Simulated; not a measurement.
# Ti3P: a trial structure relaxed, part 2 of 2

Where does Ti3P go from the start given, BiF3 (D0_3) type (Fm-3m, No. 225)?

DFT PBE, scalar-relativistic, plane waves, PAW.

**4. A loose first relaxation**

File input.yaml:

```yaml
crystal:
  lattice:
    - [0.0, 3.0886537159, 3.0886537159]
    - [3.0886537159, 0.0, 3.0886537159]
    - [3.0886537159, 3.0886537159, 0.0]
  atoms:
    - { symbol: Ti, position: [0.5, 0.5, 0.5] }
    - { symbol: Ti, position: [0.25, 0.25, 0.25] }
    - { symbol: Ti, position: [0.75, 0.75, 0.75] }
    - { symbol: P, position: [0.0, 0.0, 0.0] }
basis:
  ecutwfc: 420
kpoints:
  mp_grid: { grid: [6, 6, 6] }
hamiltonian:
  xc: pbe
scf:
  occupations: { method: gaussian, width: 0.1 }
  lower_state_search: "off"
output:
  forces: true
  stress: true
  eigenvalues: true
relax:
  adjacent_minimum: "off"
  f_tol: 0.04
  max_steps: 70
  cell: { stress_tol: 0.4 }
```

Launch:

```console
$ dft run input.yaml --threads 1 --pin off --max-ram 2560MiB --backend cpu --events-out ev --progress --plain --runs-dir out
```

Log, shortened:

```text
Warning: RAYON_NUM_THREADS=1 ignored (pool sized by the plan → 1); use --threads N
[...]
Pseudopotentials: kind: paw
Pseudopotential: Ti, paw, valence charge 12, recommended cutoff 420 eV (normal), Ti.paw
Pseudopotential: P, paw, valence charge 5, recommended cutoff 420 eV (normal), P.paw
Functional definition: PBE
[...]
Crystal: 4 atoms, lattice volume = 58.930 Å³
Basis set: ecut = 420 eV, 1139 PW (Γ), exchange–correlation on 60×60×60 points (8 copies of the dense FFT grid, shifted against one another)
Bands: 25, of which v1, the nominal top of the filled ones, is band 21 counted from 1 (20 counted from 0)
Symmetry: 48 space group operations
Space group: Fm-3m (ITA 225), of the structure as read, at distance tolerance 3.9e-5 Å
k-points: 16 of 216
[...]
SCF iter   1: F=—  HF=-8256.090791 eV  |F-HF|=—  |Δ(HF+E_count)|=         —  Δρ=1.38e-2  dr2=2.04e-1  ethr=1.77e-3  ⟨swp⟩=5.1  Hψ=1677  notcnv=0
[...]
        0.000000       0.140302       0.000000
        0.000000       0.000000       0.140302
  P = ⅓ Tr σ = 0.1403 GPa (1.403 kbar)
--- Band table (eV; the first three rows and the last of 16) ---
[... band rows left out ...]
[...]
--- Relaxed structure (2 steps of the walk, 2 accepted, 1 SCFs on fresh bases) ---
  F+E_penalty+E_count = -8256.06679050 eV   max|allowed force component| = 2.128e-16 eV/Å   (the final SCF, on the basis selected at the relaxed cell)
  cell:  # Å, volume = 58.6105 Å³
    - [-1.7515341363078592e-35, 3.083058645533819, 3.083058645533819]
    - [3.083058645533819, -3.1846075205597434e-36, 3.083058645533819]
    - [3.083058645533819, 3.083058645533819, -1.5923037602798717e-36]
  atoms:
    - { symbol: Ti, position: [0.49999999999999994, 0.49999999999999994, 0.49999999999999994] }
    - { symbol: Ti, position: [0.24999999999999997, 0.24999999999999997, 0.24999999999999997] }
    - { symbol: Ti, position: [0.7499999999999999, 0.7499999999999999, 0.7499999999999999] }
    - { symbol: P, position: [-2.0395280401095425e-34, -1.0392499567437149e-35, 2.1564436602432105e-34] }
```

It took 8.7 s on 1 thread of Intel Xeon Platinum 8259CL at 2.50GHz (Skylake/Cascade Lake), shared host; peak memory 0.4 GiB.

The steps of the relaxation:

| step | E - E(step 1) (eV/cell) | largest force component (eV/Å) | pressure (GPa) | volume (Å³) |
| --- | --- | --- | --- | --- |
| 1 | 0.0000 | 0.0000 | -0.58 | 58.93 |
| 2 | -0.0005 | 0.0000 | 0.14 | 58.61 |
| 3 | -0.0005 | 0.0000 | 0.14 | 58.61 |

Step 1 is the start. Step 3 repeats the geometry before it on a plane-wave basis chosen anew for that cell, so its energy need not be comparable with the rows above.

Lengths and angles in the start's conventional setting:

|  | before | after | change |
| --- | --- | --- | --- |
| a (Å) | 6.177 | 6.166 | -0.2 % |
| b (Å) | 6.177 | 6.166 | -0.2 % |
| c (Å) | 6.177 | 6.166 | -0.2 % |
| volume (Å³/atom) | 14.73 | 14.65 | -0.5 % |
| shortest distance (Å) | 2.675 | 2.670 | -0.2 % |
| space group (0.01 Å) | Fm-3m | Fm-3m | same |

Forces and stress were held to the start's 48 operations: a distortion of lower symmetry was not tested.

**5. Relaxing cell and atoms**

File input.yaml:

```yaml
crystal:
  lattice:
    - [0.0, 3.0830586455, 3.0830586455]
    - [3.0830586455, 0.0, 3.0830586455]
    - [3.0830586455, 3.0830586455, 0.0]
  atoms:
    - { symbol: Ti, position: [0.5, 0.5, 0.5] }
    - { symbol: Ti, position: [0.25, 0.25, 0.25] }
    - { symbol: Ti, position: [0.75, 0.75, 0.75] }
    - { symbol: P, position: [0.0, 0.0, 0.0] }
basis:
  ecutwfc: 420
kpoints:
  mp_grid: { grid: [14, 14, 14] }
hamiltonian:
  xc: pbe
scf:
  occupations: { method: gaussian, width: 0.1 }
output:
  forces: true
  stress: true
  eigenvalues: true
relax:
  adjacent_minimum: "off"
  f_tol: 0.01
  max_steps: 80
  cell: { stress_tol: 0.05 }
```

Launch:

```console
$ dft run input.yaml --threads 1 --pin off --max-ram 2560MiB --backend cpu --events-out ev --progress --plain --runs-dir out
```

Log, shortened:

```text
Warning: RAYON_NUM_THREADS=1 ignored (pool sized by the plan → 1); use --threads N
[...]
Pseudopotentials: kind: paw
Pseudopotential: Ti, paw, valence charge 12, recommended cutoff 420 eV (normal), Ti.paw
Pseudopotential: P, paw, valence charge 5, recommended cutoff 420 eV (normal), P.paw
Functional definition: PBE
[...]
Crystal: 4 atoms, lattice volume = 58.610 Å³
Basis set: ecut = 420 eV, 1139 PW (Γ), exchange–correlation on 60×60×60 points (8 copies of the dense FFT grid, shifted against one another)
Bands: 25, of which v1, the nominal top of the filled ones, is band 21 counted from 1 (20 counted from 0)
Symmetry: 48 space group operations
Space group: Fm-3m (ITA 225), of the structure as read, at distance tolerance 3.9e-5 Å
k-points: 104 of 2744
[...]
SCF iter   1: F=—  HF=-8256.096578 eV  |F-HF|=—  |Δ(HF+E_count)|=         —  Δρ=1.40e-2  dr2=2.11e-1  ethr=1.77e-3  ⟨swp⟩=5.0  Hψ=10891  notcnv=0
[...]
--- Stress (GPa, compression-positive) ---
       -0.016546       0.000000       0.000000
        0.000000      -0.016546      -0.000000
        0.000000      -0.000000      -0.016546
  P = ⅓ Tr σ = -0.0165 GPa (-0.165 kbar)
--- Band table (eV; the first three rows and the last of 104) ---
[... band rows left out ...]
[...]
--- Relaxed structure (2 steps of the walk, 2 accepted, 1 SCFs on fresh bases) ---
  F+E_penalty+E_count = -8256.07178912 eV   max|allowed force component| = 9.021e-17 eV/Å   (the final SCF, on the basis selected at the relaxed cell)
  cell:  # Å, volume = 58.6441 Å³
    - [-2.3884556404198077e-36, 3.083648473213001, 3.083648473213001]
    - [3.083648473213001, -1.99037970034984e-36, 3.083648473213001]
    - [3.083648473213001, 3.083648473213001, 1.9903797003498395e-36]
  atoms:
    - { symbol: Ti, position: [0.5, 0.5, 0.5] }
    - { symbol: Ti, position: [0.25, 0.25, 0.25] }
    - { symbol: Ti, position: [0.7500000000000001, 0.7500000000000001, 0.7500000000000001] }
    - { symbol: P, position: [2.0151674651451463e-35, -2.3283216423725453e-35, -2.0314352146115048e-35] }
```

Run time: 33 s. Hardware: 1 thread of Intel Xeon Platinum 8259CL at 2.50GHz (Skylake/Cascade Lake), shared host; peak memory 0.5 GiB.

Relaxation path:

| step | E - E(step 1) (eV/cell) | largest force component (eV/Å) | pressure (GPa) | volume (Å³) |
| --- | --- | --- | --- | --- |
| 1 | 0.0000 | 0.0000 | 0.06 | 58.61 |
| 2 | 0.0000 | 0.0000 | -0.02 | 58.64 |
| 3 | 0.0000 | 0.0000 | -0.02 | 58.64 |

Step 1 is the start. Step 3 repeats the geometry before it on a plane-wave basis chosen anew for that cell, so its energy need not be comparable with the rows above.

Lengths and angles in the start's conventional setting:

|  | before | after | change |
| --- | --- | --- | --- |
| a (Å) | 6.166 | 6.167 | 0.0 % |
| b (Å) | 6.166 | 6.167 | 0.0 % |
| c (Å) | 6.166 | 6.167 | 0.0 % |
| volume (Å³/atom) | 14.65 | 14.66 | +0.1 % |
| shortest distance (Å) | 2.670 | 2.671 | 0.0 % |
| space group (0.01 Å) | Fm-3m | Fm-3m | same |

Forces and stress were held to the start's 48 operations: a distortion of lower symmetry was not tested.

**6. Results**

The summary covers parts 1 to 2. Changes of volume or cell count from the first structure of part 1.

Formation energies count from the elements, computed with the same settings in runs not shown here.

| quantity | value |
| --- | --- |
| cell (conventional) | a = 6.167 Å, b = 6.167 Å, c = 6.167 Å, α = 90.00°, β = 90.00°, γ = 90.00° |
| space group | Fm-3m (No. 225) |
| volume | 14.66 Å³/atom |
| gap on the mesh | none (metal) |
| formation energy from the elements | -0.346 eV/atom |

**Reading.** The space group stayed Fm-3m, and from the first guess the volume went from 17.37 to 14.66 Å³/atom. With -0.35 eV/atom it lies under the elements, which doesn't yet make it stable against other compounds of them.
